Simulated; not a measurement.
# Ga2O3: further runs on a relaxed guess, part 2 of 2

This session takes a relaxed cell of Ga2O3 and sets out to get its elastic tensor and get the carriers' masses.

DFT PBE, scalar-relativistic, plane waves, PAW.

## 3. Seeking the band edges over the whole zone

Input file input.yaml:

```yaml
crystal:
  lattice:
    - [3.093267163, 0.0, 0.0]
    - [0.0, 1.9850480365, 4.8020670103]
    - [0.0, -1.9850480365, 4.8020670103]
  atoms:
    - { symbol: Ga, position: [0.0, 0.1009853748, 0.1009853748] }
    - { symbol: Ga, position: [0.5, 0.781754652, 0.781754652] }
    - { symbol: O, position: [0.0, 0.6612411187, 0.6612411187] }
    - { symbol: O, position: [0.5, 0.9738802816, 0.9738802816] }
    - { symbol: O, position: [0.5, 0.2422296287, 0.2422296287] }
basis:
  ecutwfc: 420
kpoints:
  mp_grid: { grid: [10, 8, 8] }
  band_path: { path: [VBM, CBM], npoints: 2 }
hamiltonian:
  xc: pbe
scf:
  occupations: { method: gaussian, width: 0.02 }
output:
  forces: false
  stress: false
  eigenvalues: true
checkpoint:
  read: start.run
  write: ck
  compress: false
  write_wavefunctions: false
  write_every: 100000
```

The run is started by

```
$ dft run input.yaml --threads 1 --pin off --max-ram 2560MiB --backend cpu --events-out ev --progress --plain --runs-dir out
```

What it wrote, shortened:

```text
[...]
SCF converged after 2 iterations
Free energy (F): -9269.742557 eV
[...]
E sigma→0 (E₀):  -9269.742557 eV
Fermi energy:    7.550442 eV
[...]
--- Band table (eV; the first three rows and the last of 126) ---
  k-point 0: bands = ["-12.2403", "-10.7111", "-10.0344", "-6.4588", "-6.4390", "-6.3151", "-6.2171", "-6.2037", "-6.1884", "-6.1046", "-6.0583", "-5.7869", "-5.2815", "0.3574", "1.4590", "3.3983", "4.4301", "4.5257", "5.4440", "5.8692", "6.1339", "6.2975", "8.6009", "12.6625", "15.2009", [...]
[...]
```

Wall time 16 s (1 thread of Intel Xeon 6975P-C (Granite Rapids), shared host); peak memory 0.47 GiB.

start.run is the saved state of the run that this one goes on from.

## 4. Eigenvalues a small step from each edge

input.yaml, as its differences from that of step 3:

```diff
@@ -15,3 +15,2 @@
   mp_grid: { grid: [10, 8, 8] }
-  band_path: { path: [VBM, CBM], npoints: 2 }
 hamiltonian:
@@ -24,2 +23,35 @@
   eigenvalues: true
+  eigenstates:
+    kpoints:
+      - [0.5, 0.0, 0.5]
+      - [0.509846175, 0.0, 0.5]
+      - [0.490153825, 0.0, 0.5]
+      - [0.5, 0.006318604, 0.493681396]
+      - [0.5, -0.006318604, 0.506318604]
+      - [0.5, 0.015285454, 0.515285454]
+      - [0.5, -0.015285454, 0.484714546]
+      - [0.506962297, 0.004467928, 0.495532072]
+      - [0.493037703, -0.004467928, 0.504467928]
+      - [0.506962297, 0.010808448, 0.510808448]
+      - [0.493037703, -0.010808448, 0.489191552]
+      - [0.5, 0.015276376, 0.50634052]
+      - [0.5, -0.015276376, 0.49365948]
+      - [0.505684692, 0.012473109, 0.505177013]
+      - [0.494315308, -0.012473109, 0.494822987]
+      - [0.0, 0.0, 0.0]
+      - [0.009846175, 0.0, 0.0]
+      - [-0.009846175, 0.0, 0.0]
+      - [0.0, 0.006318604, -0.006318604]
+      - [0.0, -0.006318604, 0.006318604]
+      - [0.0, 0.015285454, 0.015285454]
+      - [0.0, -0.015285454, -0.015285454]
+      - [0.006962297, 0.004467928, -0.004467928]
+      - [-0.006962297, -0.004467928, 0.004467928]
+      - [0.006962297, 0.010808448, 0.010808448]
+      - [-0.006962297, -0.010808448, -0.010808448]
+      - [0.0, 0.015276376, 0.00634052]
+      - [0.0, -0.015276376, -0.00634052]
+      - [0.005684692, 0.012473109, 0.005177013]
+      - [-0.005684692, -0.012473109, -0.005177013]
+    e_range: [-3.601114, 3.601114]
 checkpoint:
```

The run is started by

```
$ dft run input.yaml --threads 1 --pin off --max-ram 2560MiB --backend cpu --events-out ev --progress --plain --runs-dir out
```

What it wrote, shortened:

```text
[...]
NSCF: frozen V_eff on 30 k-points
SCF converged after 2 iterations
Free energy (F): -9269.742557 eV
[...]
E sigma→0 (E₀):  -9269.742557 eV
Fermi energy:    7.550442 eV
[...]
--- Band table (eV; the first three rows and the last of 126) ---
  k-point 0: bands = ["-12.2403", "-10.7111", "-10.0344", "-6.4588", "-6.4390", "-6.3151", "-6.2171", "-6.2037", "-6.1884", "-6.1046", "-6.0583", "-5.7869", "-5.2815", "0.3574", "1.4590", "3.3983", "4.4301", "4.5257", "5.4440", "5.8692", "6.1339", "6.2975", "8.6009", "12.6625", "15.2009", [...]
[...]
```

Wall time 9.2 s (1 thread of Intel Xeon 6975P-C (Granite Rapids), shared host); peak memory 0.47 GiB.

The search puts the valence top at k = (0.500, 0.000, 0.500) and the conduction bottom at (0.000, 0.000, 0.000), 2.10 eV apart.

Curvature masses (electron masses; step 0.02 1/Å; n/a where the band is flat or the point is no extremum):

| carrier | band | x | y | z | [110] | [101] | [011] | [111] |
| --- | --- | --- | --- | --- | --- | --- | --- | --- |
| hole | 22 | 2.77 | 0.77 | 2.12 | 1.21 | 2.41 | 0.82 | 1.08 |
| electron | 23 | 0.24 | 0.27 | 0.25 | 0.26 | 0.25 | 0.26 | 0.25 |

## 5. Outcome

The summary covers parts 1 to 2.

| quantity | value |
| --- | --- |
| C11, C12, C44 (relaxed-ion) | 272, 85, 53 GPa |
| C33, C13, C66 (relaxed-ion) | 274, 61, 102 GPa |
| B, G, E (Hill) (relaxed-ion) | 133, 65, 168 GPa |
| Poisson ratio (relaxed-ion) | 0.29 |
| Debye temperature | 513 K |
| largest piezoelectric component e, in size (relaxed-ion) | 0.56 C/m² |
| gap over the zone | 2.10 eV, indirect |
| valence top, conduction bottom (fractional k) | (0.500, 0.000, 0.500), (0.000, 0.000, 0.000) |
| hole masses | 0.77 to 2.77 m0 along the directions sampled |
| electron masses | 0.24 to 0.27 m0 along the directions sampled |

**Reading.** The tensor is positive definite (least eigenvalue 34 GPa), so the crystal resists every homogeneous strain. B/G = 2.04 lies over 1.75, which by Pugh's rule of thumb suggests ductile behaviour (a rule drawn from metals; insulators like this are brittle in practice); Young's modulus ranges from about 106 to 247 GPa with direction. Lacking a centre of inversion, it is piezoelectric, with |d| up to 6.6 pC/N. Electron masses come out at 0.24 to 0.27 and hole masses at 0.77 to 2.77 m0. These cover the sampled directions only.
